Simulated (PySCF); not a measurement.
# CH3F3SeSi: core binding energies at several levels of theory, part 2 of 3

PySCF 2.14.0. Atoms count from 0.

### Step 6. X-ray photoelectron lines: PBE, X2C

What the job is given:

```
{"job": {"kind": "xps", "xc": "PBE"}, "charge": 0, "multiplicity": 1}
F     -1.035469     1.353876     0.706241
C     -1.492748     0.472012    -0.176152
F     -2.696421     0.862966    -0.569639
F     -1.616990    -0.691703     0.454755
Se    -0.334666     0.341756    -1.758112
Si     1.511763    -0.465482    -0.656972
H      1.995995     0.512671     0.357060
H      1.215247    -1.773725    -0.009564
H      2.510437    -0.629881    -1.750660
```

Level: delta-SCF UKS PBE, pcX-2 on the ionised atom, pcseg-1 elsewhere, spin-free X2C.

Standard output:

```text
ground state, core basis on atom 0 (F), 147 functions
  cycle   1  E = -3052.11986374  |g| = 8.43e-01
  cycle   2  E = -3051.72311559  |g| = 1.75e+00
  cycle   3  E = -3052.24513277  |g| = 8.22e-02
  cycle   4  E = -3052.24593685  |g| = 6.28e-02
  cycle   5  E = -3052.24711927  |g| = 1.10e-02
  cycle   6  E = -3052.24714234  |g| = 3.68e-03
  cycle   7  E = -3052.24714634  |g| = 1.07e-03
  cycle   8  E = -3052.24714543  |g| = 2.42e-04
  E(ground) = -3052.25135761 Eh
hole in F 1s of atom 0
  cycle   1  E = -3025.87855890  |g| = 2.62e+00
  cycle   2  E = -3024.27670804  |g| = 2.81e+00
  cycle   3  E = -3026.13238488  |g| = 1.06e+00
  cycle   4  E = -3026.62609092  |g| = 5.78e-01
  cycle   5  E = -3026.78076691  |g| = 1.09e-01
  cycle   6  E = -3026.78289321  |g| = 8.37e-02
  cycle   7  E = -3026.78539162  |g| = 1.51e-02
  cycle   8  E = -3026.78551731  |g| = 3.81e-03
  cycle   9  E = -3026.78552527  |g| = 1.83e-03
  cycle  10  E = -3026.78552817  |g| = 4.54e-04
  E(ion) = -3026.78962764 Eh   <S^2> = 0.7547   hole on atom = 1.000   binding energy = 692.849 eV
ground state, core basis on atom 1 (C), 147 functions
  cycle   1  E = -3052.21009387  |g| = 1.18e-01
  cycle   2  E = -3052.20597463  |g| = 1.82e-01
  cycle   3  E = -3052.21139985  |g| = 2.58e-02
  cycle   4  E = -3052.21150891  |g| = 8.28e-03
  cycle   5  E = -3052.21152675  |g| = 9.51e-04
  cycle   6  E = -3052.21152522  |g| = 2.28e-04
  E(ground) = -3052.21523272 Eh
hole in C 1s of atom 1
  cycle   1  E = -3040.73787836  |g| = 1.53e+00
  cycle   2  E = -3028.73410948  |g| = 4.36e+00
  cycle   3  E = -3040.67574406  |g| = 1.14e+00
  cycle   4  E = -3041.10416734  |g| = 7.47e-01
  cycle   5  E = -3041.26975008  |g| = 2.05e-01
  cycle   6  E = -3041.28976665  |g| = 7.33e-02
  cycle   7  E = -3041.29174767  |g| = 3.89e-02
  cycle   8  E = -3041.29218191  |g| = 1.29e-02
  cycle   9  E = -3041.29226888  |g| = 1.20e-03
  cycle  10  E = -3041.29226911  |g| = 2.31e-04
  E(ion) = -3041.29592623 Eh   <S^2> = 0.7651   hole on atom = 1.000   binding energy = 297.129 eV
ground state, core basis on atom 5 (Si), 158 functions
  cycle   1  E = -3052.26242770  |g| = 2.68e-01
  cycle   2  E = -3052.26217775  |g| = 5.74e-02
  cycle   3  E = -3052.26133294  |g| = 7.70e-02
  cycle   4  E = -3052.26270036  |g| = 1.49e-02
  cycle   5  E = -3052.26274362  |g| = 2.55e-03
  cycle   6  E = -3052.26274705  |g| = 3.28e-04
  E(ground) = -3052.26663941 Eh
hole in Si 1s of atom 5
  cycle   1  E = -2983.40462710  |g| = 4.42e+00
  cycle   2  E = -2982.78132589  |g| = 2.53e+00
  cycle   3  E = -2983.49165813  |g| = 1.15e+00
  cycle   4  E = -2984.30579210  |g| = 5.54e-01
  cycle   5  E = -2984.47052604  |g| = 2.73e-01
  cycle   6  E = -2984.49341935  |g| = 9.77e-02
  cycle   7  E = -2984.49661658  |g| = 2.11e-02
  cycle   8  E = -2984.49691153  |g| = 7.90e-03
  cycle   9  E = -2984.49693495  |g| = 1.41e-03
  cycle  10  E = -2984.49693733  |g| = 4.58e-04
  E(ion) = -2984.50081190 Eh   <S^2> = 0.7516   hole on atom = 1.000   binding energy = 1844.002 eV
hole in Si 2p of atom 5
  cycle   1  E = -3047.99033316  |g| = 1.23e+00
  cycle   2  E = -3047.38151016  |g| = 1.45e+00
  cycle   3  E = -3048.16256615  |g| = 4.67e-01
  cycle   4  E = -3048.31055748  |g| = 1.72e-01
  cycle   5  E = -3048.32118471  |g| = 1.15e-01
  cycle   6  E = -3048.32601258  |g| = 1.56e-02
  cycle   7  E = -3048.32611801  |g| = 5.62e-03
  cycle   8  E = -3048.32613485  |g| = 2.37e-03
  cycle   9  E = -3048.32613714  |g| = 3.06e-04
  E(ion) = -3048.33000936 Eh   <S^2> = 0.7525   hole on atom = 1.002   binding energy = 107.121 eV
  2p3/2 = 106.855 eV   2p1/2 = 107.482 eV
```

It took 14 s on 1 thread of Arm Neoverse V1, shared host; peak memory 0.55 GiB.

The holes in one table. −ε is the ground-state orbital energy:

```
       hole  stands for                environment  ΔSCF (eV; 2p as the shell's mean)  −ε (eV)   ⟨S²⟩
  F1s on F0  F0, F2, F3    fluorine of a CF3 group                             692.85    661.9  0.755
  C1s on C1          C1                 CF3 carbon                             297.13    276.4  0.765
Si1s on Si5         Si5  silicon bonded to Se, 3 H                            1844.00   1784.4  0.752
Si2p on Si5         Si5  silicon bonded to Se, 3 H                             107.06     95.0  0.753
```

Each hole run stands for the others of its class of like atoms.

With the spin-orbit splitting: Si5 2p3/2 106.86, 2p1/2 107.48 eV. The table gives each 2p level as the mean over the whole 2p shell (two parts 2p3/2, one part 2p1/2), which differs a little from the single hole in the log.

### Step 7. X-ray photoelectron lines: HF, X2C

Settings changed since step 6:

```diff
@@ -1,2 +1,2 @@
-{"job": {"kind": "xps", "xc": "PBE"}, "charge": 0, "multiplicity": 1}
+{"job": {"kind": "xps", "xc": "HF"}, "charge": 0, "multiplicity": 1}
 F     -1.035469     1.353876     0.706241
```

Level: delta-SCF UKS HF, pcX-2 on the ionised atom, pcseg-1 elsewhere, spin-free X2C.

Standard output:

```text
ground state, core basis on atom 0 (F), 147 functions
  cycle   1  E = -3049.00845385  |g| = 9.70e-01
  cycle   2  E = -3049.14811340  |g| = 6.41e-01
  cycle   3  E = -3049.22093833  |g| = 6.13e-02
  cycle   4  E = -3049.22260778  |g| = 1.99e-02
  cycle   5  E = -3049.22277007  |g| = 4.70e-03
  cycle   6  E = -3049.22278095  |g| = 1.17e-03
  cycle   7  E = -3049.22278184  |g| = 3.49e-04
  E(ground) = -3049.22278184 Eh
hole in F 1s of atom 0
  cycle   1  E = -3022.84518486  |g| = 2.56e+00
  cycle   2  E = -3023.50164232  |g| = 1.18e+00
  cycle   3  E = -3023.73301812  |g| = 9.84e-02
  cycle   4  E = -3023.73562856  |g| = 3.42e-02
  cycle   5  E = -3023.73607843  |g| = 1.30e-02
  cycle   6  E = -3023.73621511  |g| = 3.75e-03
  cycle   7  E = -3023.73623014  |g| = 1.25e-03
  cycle   8  E = -3023.73623261  |g| = 6.68e-04
  cycle   9  E = -3023.73623384  |g| = 3.78e-04
  E(ion) = -3023.73623384 Eh   <S^2> = 0.7620   hole on atom = 1.000   binding energy = 693.524 eV
ground state, core basis on atom 1 (C), 147 functions
  cycle   1  E = -3049.18672243  |g| = 7.37e-02
  cycle   2  E = -3049.18730647  |g| = 4.20e-02
  cycle   3  E = -3049.18757288  |g| = 4.45e-03
  cycle   4  E = -3049.18757813  |g| = 7.57e-04
  cycle   5  E = -3049.18757850  |g| = 2.81e-04
  E(ground) = -3049.18757850 Eh
hole in C 1s of atom 1
  cycle   1  E = -3037.64202588  |g| = 1.49e+00
  cycle   2  E = -3037.84534956  |g| = 1.05e+00
  cycle   3  E = -3038.18091691  |g| = 1.93e-01
  cycle   4  E = -3038.19609728  |g| = 4.86e-02
  cycle   5  E = -3038.19780771  |g| = 2.41e-02
  cycle   6  E = -3038.19875630  |g| = 1.48e-02
  cycle   7  E = -3038.19939549  |g| = 8.04e-03
  cycle   8  E = -3038.19963244  |g| = 2.61e-03
  cycle   9  E = -3038.19965284  |g| = 1.03e-03
  cycle  10  E = -3038.19965489  |g| = 5.11e-04
  cycle  11  E = -3038.19965554  |g| = 2.61e-04
  E(ion) = -3038.19965554 Eh   <S^2> = 0.8240   hole on atom = 1.000   binding energy = 298.997 eV
ground state, core basis on atom 5 (Si), 158 functions
  cycle   1  E = -3049.23327026  |g| = 7.43e-02
  cycle   2  E = -3049.23351863  |g| = 9.65e-03
  cycle   3  E = -3049.23353766  |g| = 3.76e-03
  cycle   4  E = -3049.23354142  |g| = 1.00e-03
  cycle   5  E = -3049.23354192  |g| = 3.56e-04
  E(ground) = -3049.23354192 Eh
hole in Si 1s of atom 5
  cycle   1  E = -2980.24468265  |g| = 4.32e+00
  cycle   2  E = -2981.17547097  |g| = 1.03e+00
  cycle   3  E = -2981.29582018  |g| = 1.12e-01
  cycle   4  E = -2981.30091156  |g| = 3.14e-02
  cycle   5  E = -2981.30146906  |g| = 7.43e-03
  cycle   6  E = -2981.30153816  |g| = 4.13e-03
  cycle   7  E = -2981.30156642  |g| = 2.12e-03
  cycle   8  E = -2981.30158169  |g| = 9.88e-04
  cycle   9  E = -2981.30158581  |g| = 4.55e-04
  E(ion) = -2981.30158581 Eh   <S^2> = 0.7559   hole on atom = 1.000   binding energy = 1848.523 eV
hole in Si 2p of atom 5
  cycle   1  E = -3044.95765820  |g| = 1.20e+00
  cycle   2  E = -3045.23782735  |g| = 4.26e-01
  cycle   3  E = -3045.28110550  |g| = 4.36e-02
  cycle   4  E = -3045.28235118  |g| = 1.86e-02
  cycle   5  E = -3045.28267613  |g| = 8.29e-03
  cycle   6  E = -3045.28281840  |g| = 5.40e-03
  cycle   7  E = -3045.28291014  |g| = 2.73e-03
  cycle   8  E = -3045.28294494  |g| = 1.11e-03
  cycle   9  E = -3045.28295048  |g| = 3.54e-04
  E(ion) = -3045.28295048 Eh   <S^2> = 0.7715   hole on atom = 1.002   binding energy = 107.501 eV
  2p3/2 = 107.285 eV   2p1/2 = 107.879 eV
```

Wall time 26 s (1 thread of Arm Neoverse V1, shared host); peak memory 0.65 GiB.

The holes in one table. −ε is the ground-state orbital energy:

```
       hole  stands for                environment  ΔSCF (eV; 2p as the shell's mean)  −ε (eV)   ⟨S²⟩
  F1s on F0  F0, F2, F3    fluorine of a CF3 group                             693.52    717.8  0.762
  C1s on C1          C1                 CF3 carbon                             299.00    314.2  0.824
Si1s on Si5         Si5  silicon bonded to Se, 3 H                            1848.52   1877.3  0.756
Si2p on Si5         Si5  silicon bonded to Se, 3 H                             107.48    116.3  0.771
```

Each hole run stands for the others of its class of like atoms.

With the spin-orbit splitting: Si5 2p3/2 107.28, 2p1/2 107.88 eV. The table gives each 2p level as the mean over the whole 2p shell (two parts 2p3/2, one part 2p1/2), which differs a little from the single hole in the log.

### Step 8. Core-electron binding energies: SCAN, X2C

Settings changed since step 7:

```diff
@@ -1,2 +1,2 @@
-{"job": {"kind": "xps", "xc": "HF"}, "charge": 0, "multiplicity": 1}
+{"job": {"kind": "xps", "basis": "pcX-1"}, "charge": 0, "multiplicity": 1}
 F     -1.035469     1.353876     0.706241
```

Method: delta-SCF UKS SCAN, pcX-1 on the ionised atom, pcseg-1 elsewhere, spin-free X2C.

Standard output:

```text
ground state, core basis on atom 0 (F), 126 functions
  cycle   1  E = -3052.91331066  |g| = 8.62e-01
  cycle   2  E = -3052.63429567  |g| = 1.56e+00
  cycle   3  E = -3053.03937275  |g| = 8.27e-02
  cycle   4  E = -3053.04067458  |g| = 5.22e-02
  cycle   5  E = -3053.04148943  |g| = 8.39e-03
  cycle   6  E = -3053.04149960  |g| = 4.71e-03
  cycle   7  E = -3053.04150674  |g| = 1.58e-03
  cycle   8  E = -3053.04150834  |g| = 4.69e-04
  E(ground) = -3053.07620101 Eh
hole in F 1s of atom 0
  cycle   1  E = -3026.64195580  |g| = 2.57e+00
  cycle   2  E = -3025.61645949  |g| = 2.49e+00
  cycle   3  E = -3027.02583031  |g| = 9.28e-01
  cycle   4  E = -3027.41741352  |g| = 4.60e-01
  cycle   5  E = -3027.51607646  |g| = 8.81e-02
  cycle   6  E = -3027.51802995  |g| = 5.43e-02
  cycle   7  E = -3027.51910375  |g| = 1.02e-02
  cycle   8  E = -3027.51915577  |g| = 3.37e-03
  cycle   9  E = -3027.51916269  |g| = 1.47e-03
  cycle  10  E = -3027.51916483  |g| = 5.20e-04
  cycle  11  E = -3027.51916468  |g| = 1.78e-04
  E(ion) = -3027.56088104 Eh   <S^2> = 0.7571   hole on atom = 1.000   binding energy = 694.307 eV
ground state, core basis on atom 1 (C), 126 functions
  cycle   1  E = -3053.04045400  |g| = 3.90e-02
  cycle   2  E = -3053.04003895  |g| = 5.71e-02
  cycle   3  E = -3053.04070210  |g| = 8.03e-03
  cycle   4  E = -3053.04071665  |g| = 2.78e-03
  cycle   5  E = -3053.04071933  |g| = 7.87e-04
  cycle   6  E = -3053.04071598  |g| = 6.44e-05
  E(ground) = -3053.07212143 Eh
hole in C 1s of atom 1
  cycle   1  E = -3041.51545811  |g| = 1.51e+00
  cycle   2  E = -3032.48012808  |g| = 3.84e+00
  cycle   3  E = -3041.63258228  |g| = 9.09e-01
  cycle   4  E = -3041.94274471  |g| = 6.07e-01
  cycle   5  E = -3042.05878398  |g| = 1.58e-01
  cycle   6  E = -3042.06925376  |g| = 3.85e-02
  cycle   7  E = -3042.07011793  |g| = 1.25e-02
  cycle   8  E = -3042.07016973  |g| = 8.62e-03
  cycle   9  E = -3042.07019921  |g| = 2.10e-03
  cycle  10  E = -3042.07020520  |g| = 8.36e-04
  cycle  11  E = -3042.07020346  |g| = 5.88e-04
  cycle  12  E = -3042.07020464  |g| = 1.52e-04
  E(ion) = -3042.10541523 Eh   <S^2> = 0.7751   hole on atom = 1.000   binding energy = 298.419 eV
ground state, core basis on atom 5 (Si), 138 functions
  cycle   1  E = -3053.13919114  |g| = 1.85e-01
  cycle   2  E = -3053.13867623  |g| = 7.00e-02
  cycle   3  E = -3053.13819449  |g| = 8.05e-02
  cycle   4  E = -3053.13965153  |g| = 7.69e-03
  cycle   5  E = -3053.13966116  |g| = 8.68e-04
  cycle   6  E = -3053.13966190  |g| = 2.50e-04
  E(ground) = -3053.13030906 Eh
hole in Si 1s of atom 5
  cycle   1  E = -2984.17440770  |g| = 4.35e+00
  cycle   2  E = -2984.11011583  |g| = 2.16e+00
  cycle   3  E = -2984.63923129  |g| = 9.01e-01
  cycle   4  E = -2985.14064385  |g| = 3.87e-01
  cycle   5  E = -2985.22744127  |g| = 1.59e-01
  cycle   6  E = -2985.23502992  |g| = 6.42e-02
  cycle   7  E = -2985.23652374  |g| = 1.16e-02
  cycle   8  E = -2985.23659889  |g| = 5.60e-03
  cycle   9  E = -2985.23661216  |g| = 1.66e-03
  cycle  10  E = -2985.23661267  |g| = 4.63e-04
  E(ion) = -2985.23674768 Eh   <S^2> = 0.7528   hole on atom = 1.000   binding energy = 1847.478 eV
hole in Si 2p of atom 5
  cycle   1  E = -3048.82967635  |g| = 1.23e+00
  cycle   2  E = -3048.53951079  |g| = 1.18e+00
  cycle   3  E = -3049.04700479  |g| = 3.84e-01
  cycle   4  E = -3049.14874186  |g| = 1.22e-01
  cycle   5  E = -3049.15419639  |g| = 7.69e-02
  cycle   6  E = -3049.15633787  |g| = 1.03e-02
  cycle   7  E = -3049.15638108  |g| = 4.16e-03
  cycle   8  E = -3049.15638823  |g| = 2.02e-03
  cycle   9  E = -3049.15638694  |g| = 3.81e-04
  E(ion) = -3049.16000284 Eh   <S^2> = 0.7533   hole on atom = 1.002   binding energy = 108.038 eV
  2p3/2 = 107.778 eV   2p1/2 = 108.401 eV
```

Run time: 17 s. Hardware: 1 thread of Arm Neoverse V1, shared host; peak memory 0.55 GiB.

The holes in one table. −ε is the ground-state orbital energy:

```
       hole  stands for                environment  ΔSCF (eV; 2p as the shell's mean)  −ε (eV)   ⟨S²⟩
  F1s on F0  F0, F2, F3    fluorine of a CF3 group                             694.31    667.9  0.757
  C1s on C1          C1                 CF3 carbon                             298.42    281.2  0.775
Si1s on Si5         Si5  silicon bonded to Se, 3 H                            1847.48   1794.4  0.753
Si2p on Si5         Si5  silicon bonded to Se, 3 H                             107.99     97.3  0.753
```

Each hole run stands for the others of its class of like atoms.

With the spin-orbit splitting: Si5 2p3/2 107.78, 2p1/2 108.40 eV. The table gives each 2p level as the mean over the whole 2p shell (two parts 2p3/2, one part 2p1/2), which differs a little from the single hole in the log.

### Step 9. Core holes by ΔSCF: SCAN, X2C

Settings changed since step 8:

```diff
@@ -1,2 +1,2 @@
-{"job": {"kind": "xps", "basis": "pcX-1"}, "charge": 0, "multiplicity": 1}
+{"job": {"kind": "xps", "basis": "def2-TZVP"}, "charge": 0, "multiplicity": 1}
 F     -1.035469     1.353876     0.706241
```

Level: delta-SCF UKS SCAN, def2-TZVP on the ionised atom, pcseg-1 elsewhere, spin-free X2C.

Standard output:

```text
ground state, core basis on atom 0 (F), 133 functions
  cycle   1  E = -3052.97409125  |g| = 8.55e-01
  cycle   2  E = -3052.69375721  |g| = 1.56e+00
  cycle   3  E = -3053.10003979  |g| = 7.90e-02
  cycle   4  E = -3053.10116060  |g| = 5.30e-02
  cycle   5  E = -3053.10197942  |g| = 8.81e-03
  cycle   6  E = -3053.10198980  |g| = 5.14e-03
  cycle   7  E = -3053.10199681  |g| = 1.70e-03
  cycle   8  E = -3053.10199726  |g| = 4.79e-04
  E(ground) = -3053.13661160 Eh
hole in F 1s of atom 0
  cycle   1  E = -3026.69432053  |g| = 2.46e+00
  cycle   2  E = -3025.69278573  |g| = 2.27e+00
  cycle   3  E = -3027.02401873  |g| = 9.68e-01
  cycle   4  E = -3027.48074012  |g| = 4.15e-01
  cycle   5  E = -3027.55624152  |g| = 9.45e-02
  cycle   6  E = -3027.55878000  |g| = 5.21e-02
  cycle   7  E = -3027.55976818  |g| = 1.01e-02
  cycle   8  E = -3027.55981647  |g| = 3.32e-03
  cycle   9  E = -3027.55982111  |g| = 1.50e-03
  cycle  10  E = -3027.55982582  |g| = 5.61e-04
  cycle  11  E = -3027.55982299  |g| = 1.82e-04
  E(ion) = -3027.60190850 Eh   <S^2> = 0.7569   hole on atom = 1.000   binding energy = 694.835 eV
ground state, core basis on atom 1 (C), 133 functions
  cycle   1  E = -3053.07546732  |g| = 1.01e-01
  cycle   2  E = -3053.07236851  |g| = 1.71e-01
  cycle   3  E = -3053.07697166  |g| = 8.17e-03
  cycle   4  E = -3053.07698552  |g| = 3.73e-03
  cycle   5  E = -3053.07698686  |g| = 6.04e-04
  cycle   6  E = -3053.07698891  |g| = 2.16e-04
  E(ground) = -3053.10860428 Eh
hole in C 1s of atom 1
  cycle   1  E = -3041.55462934  |g| = 1.48e+00
  cycle   2  E = -3032.65196215  |g| = 3.62e+00
  cycle   3  E = -3041.58875701  |g| = 9.56e-01
  cycle   4  E = -3041.97190091  |g| = 6.00e-01
  cycle   5  E = -3042.08452491  |g| = 1.64e-01
  cycle   6  E = -3042.09449181  |g| = 4.58e-02
  cycle   7  E = -3042.09566889  |g| = 1.49e-02
  cycle   8  E = -3042.09572515  |g| = 9.37e-03
  cycle   9  E = -3042.09576928  |g| = 1.73e-03
  cycle  10  E = -3042.09576884  |g| = 7.78e-04
  cycle  11  E = -3042.09576932  |g| = 4.62e-04
  E(ion) = -3042.13088215 Eh   <S^2> = 0.7730   hole on atom = 1.000   binding energy = 298.719 eV
ground state, core basis on atom 5 (Si), 135 functions
  cycle   1  E = -3053.08730233  |g| = 4.80e-02
  cycle   2  E = -3053.08728622  |g| = 3.64e-02
  cycle   3  E = -3053.08747290  |g| = 1.33e-02
  cycle   4  E = -3053.08752253  |g| = 1.79e-03
  cycle   5  E = -3053.08752388  |g| = 7.64e-04
  cycle   6  E = -3053.08752185  |g| = 1.37e-04
  E(ground) = -3053.07899115 Eh
hole in Si 1s of atom 5
  cycle   1  E = -2984.10353038  |g| = 2.95e+00
  cycle   2  E = -2983.87502350  |g| = 1.82e+00
  cycle   3  E = -2984.49869274  |g| = 8.26e-01
  cycle   4  E = -2985.00777299  |g| = 2.53e-01
  cycle   5  E = -2985.03581293  |g| = 1.58e-01
  cycle   6  E = -2985.04437710  |g| = 3.12e-02
  cycle   7  E = -2985.04473434  |g| = 8.48e-03
  cycle   8  E = -2985.04476935  |g| = 4.85e-03
  cycle   9  E = -2985.04477961  |g| = 9.36e-04
  cycle  10  E = -2985.04478212  |g| = 4.94e-04
  E(ion) = -2985.04534523 Eh   <S^2> = 0.7528   hole on atom = 1.000   binding energy = 1851.290 eV
hole in Si 2p of atom 5
  cycle   1  E = -3048.77724520  |g| = 1.18e+00
  cycle   2  E = -3048.40640934  |g| = 1.17e+00
  cycle   3  E = -3048.95826877  |g| = 4.33e-01
  cycle   4  E = -3049.09205485  |g| = 1.20e-01
  cycle   5  E = -3049.09646550  |g| = 8.46e-02
  cycle   6  E = -3049.09902010  |g| = 1.17e-02
  cycle   7  E = -3049.09908160  |g| = 4.10e-03
  cycle   8  E = -3049.09909014  |g| = 1.81e-03
  cycle   9  E = -3049.09909181  |g| = 3.52e-04
  E(ion) = -3049.10436513 Eh   <S^2> = 0.7531   hole on atom = 1.003   binding energy = 108.155 eV
  2p3/2 = 107.905 eV   2p1/2 = 108.518 eV
```

Run time: 19 s. Hardware: 1 thread of Arm Neoverse V1, shared host; peak memory 0.55 GiB.

The holes in one table. −ε is the ground-state orbital energy:

```
       hole  stands for                environment  ΔSCF (eV; 2p as the shell's mean)  −ε (eV)   ⟨S²⟩
  F1s on F0  F0, F2, F3    fluorine of a CF3 group                             694.83    668.2  0.757
  C1s on C1          C1                 CF3 carbon                             298.72    281.1  0.773
Si1s on Si5         Si5  silicon bonded to Se, 3 H                            1851.29   1795.4  0.753
Si2p on Si5         Si5  silicon bonded to Se, 3 H                             108.11     97.3  0.753
```

Each hole run stands for the others of its class of like atoms.

With the spin-orbit splitting: Si5 2p3/2 107.91, 2p1/2 108.52 eV. The table gives each 2p level as the mean over the whole 2p shell (two parts 2p3/2, one part 2p1/2), which differs a little from the single hole in the log.

(Continued in part 3 of 3.)
